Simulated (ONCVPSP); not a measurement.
# Lanthanum: generating and testing an ONCV potential

Task: generate the file, and judge it by its errors in other configurations, its logarithmic derivatives, its ghosts and its cutoff.

Program: ONCVPSP 4.0.1.1 (patched build). Reference atom: PBE, scalar-relativistic, spherical and spin-unpolarised. All values are calculated.

## (1) The atom and the settings

The settings as typed:

```json
{"element": "lanthanum (La, Z = 57)", "type": "optimised norm-conserving Vanderbilt (ONCV)", "frozen core": "[Kr]", "valence charge": "21", "reference configuration": "4d10 5s2 5p6 5d1 6s2", "partial waves": "5s+6s: rc 2.95 bohr, ncon 4, nbas 8, qcut 4.8 1/bohr, 3 projectors, debl 2.8 Ha; 5p: rc 2.80 bohr, ncon 4, nbas 9, qcut 4 1/bohr, 2 projectors, debl 1.9 Ha; 4d+5d: rc 1.35 bohr, ncon 5, nbas 9, qcut 9.1 1/bohr, 2 projectors; f scattering state at 0.32 Ha: rc 2.60 bohr, ncon 4, nbas 7, qcut 3.7 1/bohr, 3 projectors, debl 3.9 Ha", "local potential": "polynomial inside 0.90 bohr (lpopt 5, dvloc0 4 Ha)", "core correction": "polynomial model core, fcfact 0.45"}
```

The outer shells as boxes (Hund's rule for the drawing; the calculation is spin-unpolarised):

```
[Kr] core
4d [↑↓][↑↓][↑↓][↑↓][↑↓]
5s [↑↓]
5p [↑↓][↑↓][↑↓]
5d [↑ ][  ][  ][  ][  ]
6s [↑↓]
```

## (2) The generation run

La.dat

```
# ATOM AND REFERENCE CONFIGURATION
# atsym  z   nc   nv     iexc    psfile
  La 57.00    8    5        4      upf
#
#   n    l    f
    1    0    2.00
    2    0    2.00
    2    1    6.00
    3    0    2.00
    3    1    6.00
    3    2   10.00
    4    0    2.00
    4    1    6.00
    4    2   10.00
    5    0    2.00
    5    1    6.00
    5    2    1.00
    6    0    2.00
#
# PSEUDOPOTENTIAL AND OPTIMIZATION
# lmax
    3
#
#   l,   rc,      ep,       ncon, nbas, qcut
    0    2.95    0.00    4    8    4.80
    1    2.80    0.00    4    9    4.00
    2    1.35    0.00    5    9    9.10
    3    2.60    0.32    4    7    3.70
#
# LOCAL POTENTIAL
# lloc, lpopt,  rc(5),   dvloc0
    4    5    0.90    4.00
#
# VANDERBILT-KLEINMAN-BYLANDER PROJECTORs
# l, nproj, debl
    0    3    2.80
    1    2    1.90
    2    2    3.40
    3    3    3.90
#
# MODEL CORE CHARGE
# icmod, fcfact, rcfact
    1    0.45    0.00
#
# LOG DERIVATIVE ANALYSIS
# epsh1, epsh2, depsh
   -5.00    5.00    0.04
#
# OUTPUT GRID
# rlmax, drl
    6.00    0.01
#
# TEST CONFIGURATIONS
# ncnf
    4
# nvcnf
#   n    l    f
    5
    4    2   10.00
    5    0    2.00
    5    1    6.00
    5    2    1.00
    6    0    1.00
#
    5
    4    2   10.00
    5    0    2.00
    5    1    6.00
    5    2    1.00
    6    0    0.00
#
    5
    4    2   10.00
    5    0    2.00
    5    1    6.00
    5    2    0.00
    6    0    0.00
#
    5
    4    2    9.00
    5    0    2.00
    5    1    6.00
    5    2    1.00
    6    0    2.00
#
```

The run is started by

```
$ oncvpsp.x < La.dat > La.out
```

What the program wrote to La.out (without the consistency checks and plot data):

```text
ONCVPSP  (Optimized Norm-Conservinng Vanderbilt PSeudopotential)
scalar-relativistic version 4.0.1.1, modified

#   n    l    f        energy (Ha)
    1    0    2.00    -1.4241312E+03
    2    0    2.00    -2.2670674E+02
    2    1    6.00    -2.0317999E+02
    3    0    2.00    -4.8489974E+01
    3    1    6.00    -4.0978394E+01
    3    2   10.00    -3.0189826E+01
    4    0    2.00    -9.7921650E+00
    4    1    6.00    -7.3497849E+00
    4    2   10.00    -3.8163526E+00
    5    0    2.00    -1.4304383E+00
    5    1    6.00    -8.2320022E-01
    5    2    1.00    -1.1356961E-01
    6    0    2.00    -1.3522399E-01

Reference configufation results
  iterations    25
  all-electron total energy (Ha)   -8.49328529D+03

Begin loop to  construct optimized pseudo wave functions
and semi-local pseudopoentials for all angular momenta

   Wellstate for l =  0  n =  9
     eigenvalue =   2.6648
     asymptotic potential =   3.1648
     half-point radius =  5.5170

Calculating optimized projector #   1

 for l=   0

    Fraction of norm inside rc  0.987123
    Optimizing pswf for qcut=   4.79 a_B^-1,  ecut=  11.49 Ha
    Residual kinetic energy error=  3.65D-08 Ha

    Energy error per electron        Cutoff
         Ha          eV             Ha
         0.01000     0.27211        2.30
         0.00100     0.02721        5.99
         0.00010     0.00272        7.76
         0.00001     0.00027        8.97

Calculating optimized projector #   2

 for l=   0

    Fraction of norm inside rc  0.143954
    Optimizing pswf for qcut=   4.79 a_B^-1,  ecut=  11.49 Ha
    Residual kinetic energy error=  2.04D-07 Ha

    Energy error per electron        Cutoff
         Ha          eV             Ha
         0.01000     0.27211        1.81
         0.00100     0.02721        5.97
         0.00010     0.00272        8.07
         0.00001     0.00027        9.47

Calculating optimized projector #   3

 for l=   0

    Fraction of norm inside rc  0.129380
    Optimizing pswf for qcut=   4.79 a_B^-1,  ecut=  11.49 Ha
    Residual kinetic energy error=  8.73D-05 Ha

    Energy error per electron        Cutoff
         Ha          eV             Ha
         0.01000     0.27211        7.09
         0.00100     0.02721        9.43
         0.00010     0.00272       11.79
         0.00001     0.00027       23.31

   Wellstate for l =  1  n =  7
     eigenvalue =   1.0768
     asymptotic potential =   1.5768
     half-point radius =  4.9035

Calculating optimized projector #   1

 for l=   1

    Fraction of norm inside rc  0.930986
    Optimizing pswf for qcut=   4.00 a_B^-1,  ecut=   8.00 Ha
    Residual kinetic energy error=  8.61D-07 Ha

    Energy error per electron        Cutoff
         Ha          eV             Ha
         0.01000     0.27211        3.80
         0.00100     0.02721        5.03
         0.00010     0.00272        6.11
         0.00001     0.00027        6.98

Calculating optimized projector #   2

 for l=   1

    Fraction of norm inside rc  0.234371
    Optimizing pswf for qcut=   4.00 a_B^-1,  ecut=   8.00 Ha
    Residual kinetic energy error=  7.18D-05 Ha

    Energy error per electron        Cutoff
         Ha          eV             Ha
         0.01000     0.27211        3.96
         0.00100     0.02721        5.16
         0.00010     0.00272        7.26
         0.00001     0.00027       37.30

Calculating optimized projector #   1

 for l=   2

    Fraction of norm inside rc  0.960365
    Optimizing pswf for qcut=   9.10 a_B^-1,  ecut=  41.43 Ha
    Residual kinetic energy error=  6.79D-03 Ha

    Energy error per electron        Cutoff
         Ha          eV             Ha
         0.01000     0.27211       39.92
         0.00100     0.02721      128.41
         0.00010     0.00272      162.98
         0.00001     0.00027      178.50

Calculating optimized projector #   2

 for l=   2

    Fraction of norm inside rc  0.048682
    Optimizing pswf for qcut=   9.10 a_B^-1,  ecut=  41.43 Ha
    Residual kinetic energy error=  1.92D-03 Ha

    Energy error per electron        Cutoff
         Ha          eV             Ha
         0.01000     0.27211       34.85
         0.00100     0.02721       44.21
         0.00010     0.00272      106.80
         0.00001     0.00027      185.05

WARNING wellstate: localized bound state found for n= 4 l= 3
WARNING this state with energy -0.15967358
WARNING will be used for the first projector

   Wellstate for l =  3  n =  8
     eigenvalue =   3.7403
     asymptotic potential =   4.2403
     half-point radius =  4.7529

   Wellstate for l =  3  n = 10
     eigenvalue =   7.6403
     asymptotic potential =   8.1403
     half-point radius =  4.5738

Calculating optimized projector #   1

 for l=   3

    Fraction of norm inside rc  0.957548
    Optimizing pswf for qcut=   3.70 a_B^-1,  ecut=   6.86 Ha
    Residual kinetic energy error=  5.43D-01 Ha

    Energy error per electron        Cutoff
         Ha          eV             Ha
         0.01000     0.27211       28.57
         0.00100     0.02721       34.92
         0.00010     0.00272       51.39
         0.00001     0.00027       82.00

Calculating optimized projector #   2

 for l=   3

    Fraction of norm inside rc  0.171939
    Optimizing pswf for qcut=   3.70 a_B^-1,  ecut=   6.86 Ha
    Residual kinetic energy error=  7.90D-01 Ha

    Energy error per electron        Cutoff
[... 72 lines left out ...]
   -8.191390D-04

rms 2nd derivative error    4.155285E-03

Polynomial model core charge

d2excps - pseudofunction derivatives with core correction

   -3.099487D-02   -1.149847D-02   -6.204620D-03   -1.255596D-03
   -9.961446D-04
   -1.149851D-02   -2.061712D-02   -1.987734D-02   -8.133636D-03
   -1.004271D-03
   -6.204803D-03   -1.991746D-02   -2.169493D-02   -1.137002D-02
   -1.145076D-03
   -1.256440D-03   -8.464534D-03   -1.198244D-02   -1.061384D-02
   -1.467494D-03
   -9.969350D-04   -1.384479D-03   -1.988861D-03   -2.621216D-03
   -8.059153D-04

rms 2nd derivative error    2.023417E-03

Pseudoatom total energy -186.866034

Diagnostic tests using Vanderbilt-Kleinman-Bylander pseudopotentials
  1 or more projectors used as specified by nproj input data

   l    rcore       rmatch      e in        delta e   norm test  slope test

   0   2.9620891   3.0520246  -1.4304383   0.0000004   1.0001059   1.0000953
   0   2.9620891   3.0520246  -0.1352240   0.0000003   1.0000138   1.0000110
   0   2.9620891   3.0520246   2.6647760   0.0000320   1.0001696   1.0001696

   1   2.8068312   2.8920527  -0.8232002   0.0000007   1.0001629   1.0001639
   1   2.8068312   2.8920527   1.0767998   0.0000104   1.0000837   1.0000837

   2   1.3528905   1.3939672  -3.8163526  -0.0000146   1.0003353   1.0003479
   2   1.3528905   1.3939672  -0.1135696   0.0000243   1.0001342   1.0001192

   3   2.6124051   2.6917234  -0.1596736  -0.0000024   0.9998675   0.9998672
run_diag: lschvkbbe ERROR   2   6   3  60  3.74032642E+00  4.16435906E+00
   3   2.6124051   2.6917234   3.7403264   0.4240326   0.4620332   0.0232126
run_diag: lschvkbbe ERROR   3   7   3  60  7.64032642E+00  7.40281494E+00
   3   2.6124051   2.6917234   7.6403264  -0.2375115   0.4709035   0.3369559

 Testing for bound ghosts
   n   l    E NL Schr. Eq   E Basis Diag.   E Cutoff

       0                       -5.774233     40.14  WARNING - GHOST(-)
   1   0       -1.430438       -1.430423     40.14
   2   0       -0.135224       -0.129931     40.14

       1                       -1.180505     50.39  WARNING - GHOST(-)
   2   1       -0.823200       -0.823193     50.39

   3   2       -3.816367       -3.816363    243.53
   4   2       -0.113545        0.003586    243.53

       3                      -64.573734     57.13  WARNING - GHOST(-)
   4   3       -0.159676       -0.159551     57.13

 Testing for highly-localized positive-energy ghosts
       l    <radius>/rc     E Basis Diag.   E Cutoff

       3        0.633975       17.563004     57.13  WARNING - GHOST(+)

       3        0.996196       35.329100     57.13  WARNING - GHOST(+)

Test configuration 0

   n   l     f        eae           eps        diff
   1   0  2.0000-1424.13117956
   2   0  2.0000 -226.70673945
   2   1  6.0000 -203.17998646
   3   0  2.0000  -48.48997445
   3   1  6.0000  -40.97839441
   3   2 10.0000  -30.18982646
   4   0  2.0000   -9.79216496
   4   1  6.0000   -7.34978495
   4   2 10.0000   -3.81635258   -3.81636717   -1.46D-05
   5   0  2.0000   -1.43043826   -1.43043783    4.33D-07
   5   1  6.0000   -0.82320022   -0.82319956    6.64D-07
   5   2  1.0000   -0.11356961   -0.11354526    2.43D-05
   6   0  2.0000   -0.13522399   -0.13522372    2.64D-07

    Total energies and differences
      AE_ref= -8.49328529D+03  AE_tst= -8.49328529D+03  dif=  0.00D+00
      PS_ref= -1.86866034D+02  PS_tst= -1.86866034D+02  dif=  3.41D-13
      PSP excitation error= -3.41D-13

Test configuration 1

   n   l     f        eae           eps        diff
   1   0  2.0000-1424.34753378
   2   0  2.0000 -226.92230502
   2   1  6.0000 -203.39558312
   3   0  2.0000  -48.70554481
   3   1  6.0000  -41.19396476
   3   2 10.0000  -30.40536611
   4   0  2.0000  -10.00745267
   4   1  6.0000   -7.56500342
   4   2 10.0000   -4.03138876   -4.03327281   -1.88D-03
   5   0  2.0000   -1.64426872   -1.64489455   -6.26D-04
   5   1  6.0000   -1.03637706   -1.03640430   -2.72D-05
   5   2  1.0000   -0.31269927   -0.31259820    1.01D-04
   6   0  1.0000   -0.30662357   -0.30667497   -5.14D-05

    Total energies and differences
      AE_ref= -8.49328529D+03  AE_tst= -8.49306604D+03  dif=  2.19D-01
      PS_ref= -1.86866034D+02  PS_tst= -1.86646728D+02  dif=  2.19D-01
      PSP excitation error= -5.70D-05

Test configuration 2

   n   l     f        eae           eps        diff
   1   0  2.0000-1424.60227329
   2   0  2.0000 -227.17598930
   2   1  6.0000 -203.64930187
   3   0  2.0000  -48.95911438
   3   1  6.0000  -41.44753351
   3   2 10.0000  -30.65891751
   4   0  2.0000  -10.26030449
   4   1  6.0000   -7.81771601
   4   2 10.0000   -4.28376684   -4.28844033   -4.67D-03
   5   0  2.0000   -1.89340706   -1.89503428   -1.63D-03
   5   1  6.0000   -1.28320432   -1.28327938   -7.51D-05
   5   2  1.0000   -0.54013122   -0.53992123    2.10D-04

    Total energies and differences
      AE_ref= -8.49328529D+03  AE_tst= -8.49266590D+03  dif=  6.19D-01
      PS_ref= -1.86866034D+02  PS_tst= -1.86246421D+02  dif=  6.20D-01
      PSP excitation error= -2.22D-04

Test configuration 3

   n   l     f        eae           eps        diff
   1   0  2.0000-1424.99408185
   2   0  2.0000 -227.57172634
   2   1  6.0000 -204.04483573
   3   0  2.0000  -49.35267904
   3   1  6.0000  -41.84109470
   3   2 10.0000  -31.05301443
   4   0  2.0000  -10.64986060
   4   1  6.0000   -8.20691037
   4   2 10.0000   -4.67240672   -4.67281651   -4.10D-04
   5   0  2.0000   -2.26616219   -2.26722089   -1.06D-03
   5   1  6.0000   -1.64429282   -1.64386344    4.29D-04

    Total energies and differences
      AE_ref= -8.49328529D+03  AE_tst= -8.49196951D+03  dif=  1.32D+00
      PS_ref= -1.86866034D+02  PS_tst= -1.85550409D+02  dif=  1.32D+00
      PSP excitation error=  1.51D-04

Test configuration 4

   n   l     f        eae           eps        diff
   1   0  2.0000-1424.98329157
   2   0  2.0000 -227.58095577
   2   1  6.0000 -204.05404675
   3   0  2.0000  -49.32583290
   3   1  6.0000  -41.81448141
   3   2 10.0000  -31.03290060
   4   0  2.0000  -10.52715778
   4   1  6.0000   -8.06899040
   4   2  9.0000   -4.50743610   -4.49323373    1.42D-02
   5   0  2.0000   -1.87928945   -1.90686931   -2.76D-02
   5   1  6.0000   -1.23052241   -1.22609200    4.43D-03
   5   2  1.0000   -0.42175962   -0.41787113    3.89D-03
   6   0  2.0000   -0.35910046   -0.36090162   -1.80D-03

    Total energies and differences
      AE_ref= -8.49328529D+03  AE_tst= -8.48913239D+03  dif=  4.15D+00
      PS_ref= -1.86866034D+02  PS_tst= -1.82716212D+02  dif=  4.15D+00
      PSP excitation error=  3.07D-03
```

Run time: 7.3 s. Hardware: 1 thread of Neoverse-V1, shared host.

The projector energies used in the f channel were -0.160, 3.740, 7.640 Ha; the program set a typed value aside.

Partial waves on a coarse radial grid (AE all-electron, PS pseudo):

| r (bohr) | 5p AE | 5p PS | 4d AE | 4d PS |
| --- | --- | --- | --- | --- |
| 0.148 | 0.1874 | 0.0188 | -0.6973 | 0.0446 |
| 0.295 | 0.1071 | 0.0733 | -0.1420 | 0.3053 |
| 0.443 | -0.3545 | 0.1599 | 0.7788 | 0.7681 |
| 0.590 | -0.4323 | 0.2686 | 1.2187 | 1.1771 |
| 0.738 | -0.2001 | 0.3896 | 1.2439 | 1.3270 |
| 0.885 | 0.1281 | 0.5094 | 1.0711 | 1.1677 |
| 1.033 | 0.4287 | 0.6189 | 0.8439 | 0.8722 |
| 1.180 | 0.6498 | 0.7080 | 0.6336 | 0.6347 |
| 1.328 | 0.7891 | 0.7723 | 0.4603 | 0.4601 |
| 1.475 | 0.8560 | 0.8080 | 0.3283 | 0.3282 |
| 1.623 | 0.8681 | 0.8158 | 0.2300 | 0.2299 |
| 1.770 | 0.8414 | 0.7984 | 0.1597 | 0.1597 |
| 1.918 | 0.7895 | 0.7601 | 0.1097 | 0.1096 |
| 2.065 | 0.7240 | 0.7068 | 0.0750 | 0.0750 |
| 2.213 | 0.6518 | 0.6436 | 0.0509 | 0.0509 |
| 2.360 | 0.5793 | 0.5763 | 0.0345 | 0.0345 |
| 2.508 | 0.5090 | 0.5083 | 0.0232 | 0.0232 |
| 2.655 | 0.4440 | 0.4439 | 0.0157 | 0.0157 |
| 2.802 | 0.3847 | 0.3847 | 0.0105 | 0.0105 |
| 2.950 | 0.3313 | 0.3313 | 0.0071 | 0.0071 |
| 3.098 | 0.2841 | 0.2841 | 0.0047 | 0.0047 |
| 3.245 | 0.2431 | 0.2430 | 0.0032 | 0.0032 |
| 3.393 | 0.2072 | 0.2071 | 0.0021 | 0.0021 |
| 3.540 | 0.1763 | 0.1763 | 0.0014 | 0.0014 |
| 3.688 | 0.1496 | 0.1496 | 0.0009 | 0.0009 |
| 3.835 | 0.1269 | 0.1269 | 0.0006 | 0.0006 |

Densities times 4π (e/bohr³); a dash where the program caps the true core:

| r (bohr) | pseudo valence | true core | model core |
| --- | --- | --- | --- |
| 0.148 | 2.748 | – | 105.4 |
| 0.443 | 32.74 | 113.2 | 77.58 |
| 0.738 | 35.62 | 25.6 | 25.41 |
| 1.033 | 10.5 | 3.542 | 3.542 |
| 1.328 | 4.127 | 0.3573 | 0.3573 |
| 1.623 | 2.298 | 0.03281 | 0.03281 |
| 1.918 | 1.315 | 0.002902 | 0.002902 |
| 2.213 | 0.7131 | 0.0002547 | 0.0002547 |
| 2.508 | 0.381 | 2.241e-05 | 2.241e-05 |
| 2.802 | 0.2158 | 1.987e-06 | 1.987e-06 |
| 3.098 | 0.135 | 2e-07 | 2e-07 |
| 3.393 | 0.0931 | 0 | 0 |
| 3.688 | 0.06841 | 0 | 0 |

## (3) The configuration tests of the same run

The tests as a table, with energies relative to 4d10 5s2 5p6 5d1 6s2.

```tsv
valence configuration	charge	ΔE all-electron (eV)	error AE − PS (meV)
4d10 5s2 5p6 5d1 6s1	+1	5.966	-1.6
4d10 5s2 5p6 5d1 6s0	+2	16.854	-6.0
4d10 5s2 5p6 5d0 6s0	+3	35.804	+4.1
4d9 5s2 5p6 5d1 6s2	+1	113.006	+84
```

## (4) Scattering by logarithmic derivatives

Taken from the files of the generation run. The phase is arctan(r·R′/R) of the radial function R, unwrapped, with energies in Ha. A pole is an energy at which the radial function vanishes at the test radius. The pseudo phase is shifted by a multiple of π to meet the all-electron one at the reference energy. Levels narrower than the energy grid can be missing from the poles. The last column is the largest difference on the grid between −0.5 and +0.5 Ha.

| channel | radius (bohr) | reference (Ha) | poles AE | poles PS | window around the reference with phases within 0.05 rad (Ha) | largest difference near zero (rad) |
| --- | --- | --- | --- | --- | --- | --- |
| s | 3.00 | -0.14 | -1.38, 1.48 | -1.38, 1.47 | the whole range | 0.000 |
| p | 2.84 | -0.82 | -0.65, 2.51 | -1.17, -0.65, 2.49 | -1.1 to 3.7 | 0.000 |
| d | 1.37 | -0.11 | -3.36 | -3.36 | the whole range | 0.000 |
| f | 2.64 | -0.16 | -0.10, 2.16 | -0.04 | -0.2 to -0.1 | 0.506 |

Phases (rad) along the scan:

| E (Ha) | f AE | f PS | d AE | d PS |
| --- | --- | --- | --- | --- |
| -4.96 | 1.438 | 1.472 | 0.852 | 0.852 |
| -4.48 | 1.430 | 1.469 | 0.124 | 0.123 |
| -4.00 | 1.421 | 1.466 | -1.131 | -1.131 |
| -3.52 | 1.411 | 1.462 | -1.510 | -1.510 |
| -3.04 | 1.397 | 1.458 | -1.655 | -1.655 |
| -2.56 | 1.381 | 1.452 | -1.741 | -1.741 |
| -2.08 | 1.357 | 1.446 | -1.809 | -1.809 |
| -1.60 | 1.324 | 1.437 | -1.874 | -1.874 |
| -1.12 | 1.270 | 1.422 | -1.945 | -1.945 |
| -0.64 | 1.144 | 1.387 | -2.033 | -2.033 |
| -0.16 | -1.256 | -1.256 | -2.151 | -2.151 |
| 0.32 | -2.177 | -1.671 | -2.325 | -2.325 |
| 0.80 | -3.611 | -1.703 | -2.597 | -2.598 |
| 1.28 | -4.417 | -1.726 | -3.008 | -3.008 |
| 1.76 | -4.620 | -1.751 | -3.486 | -3.487 |
| 2.24 | -4.728 | -1.786 | -3.867 | -3.869 |
| 2.72 | -4.831 | -1.850 | -4.113 | -4.115 |
| 3.20 | -5.024 | -2.016 | -4.269 | -4.271 |
| 3.68 | -6.226 | -3.097 | -4.373 | -4.375 |
| 4.16 | -7.514 | -4.444 | -4.447 | -4.449 |
| 4.64 | -7.702 | -4.639 | -4.502 | -4.504 |

## (5) Convergence and ghost test

From the same output: the cutoffs (Ha) at which the residual kinetic energy of the hardest occupied pseudo-wave falls to 1 and 0.1 mHa per electron are 128 Ha and 163 Ha.

The program's own ghost test: GHOST(-) flagged for s at -157.1 eV, p at -32.1 eV, f at -1757.1 eV; GHOST(+) flagged for f at 477.9 eV, f at 961.4 eV.

Cutoff (Ha) at which the first wave of each channel reaches a given error (Ha per electron):

```csv
error,s,p,d,f
1.0e-02,2.3,3.8,39.9,28.6
3.2e-03,4.7,4.5,57.7,30.6
1.0e-03,6.0,5.0,128.4,34.9
3.2e-04,6.9,5.6,150.7,41.4
1.0e-04,7.8,6.1,163.0,51.4
3.2e-05,8.4,6.5,171.3,64.2
1.0e-05,9.0,7.0,178.5,82.0
```

## (6) Results

```
                                                quantity                                              value
  cutoffs for 1 and 0.1 mHa per electron, occupied waves                                  128 Ha and 163 Ha
                                            bound ghosts  s at -157.12 eV, p at -32.12 eV, f at -1757.14 eV
                                          GHOST(+) flags                           f at 478 eV, f at 961 eV
                            largest test error (AE − PS)                   +84 meV, for 4d9 5s2 5p6 5d1 6s2
largest phase difference near zero energy, channels read                                          0.506 rad
 rms error of d²Exc/dn², without and with the model core                                  4.16 and 2.02 mHa
                 projector energies reset by the program                         f: -0.160, 3.740, 7.640 Ha
```

**Reading.** A bound ghost (s, p, f) makes it unfit for use: electrons can fall into a state that the atom doesn't have. By total energies transferability is fair: the largest error is 84 meV on 113.0 eV, for 4d9 5s2 5p6 5d1 6s2. That test lies far up in energy; among those under 40 eV, nearer to bonding, the largest error is 6.0 meV. It counts as very hard, with 128 Ha needed at the looser tolerance. At the looser tolerance the 4d wave is the slowest; 5d needs 44 Ha. Near zero energy the largest phase difference among the channels read is 0.51 rad, in the f channel. The pseudo curves have a pole with no partner nearby in the atom's: p at -1.17 Ha. The program also flags highly localised states, GHOST(+) (f). These are tests on the free atom; a crystal test is still owed.
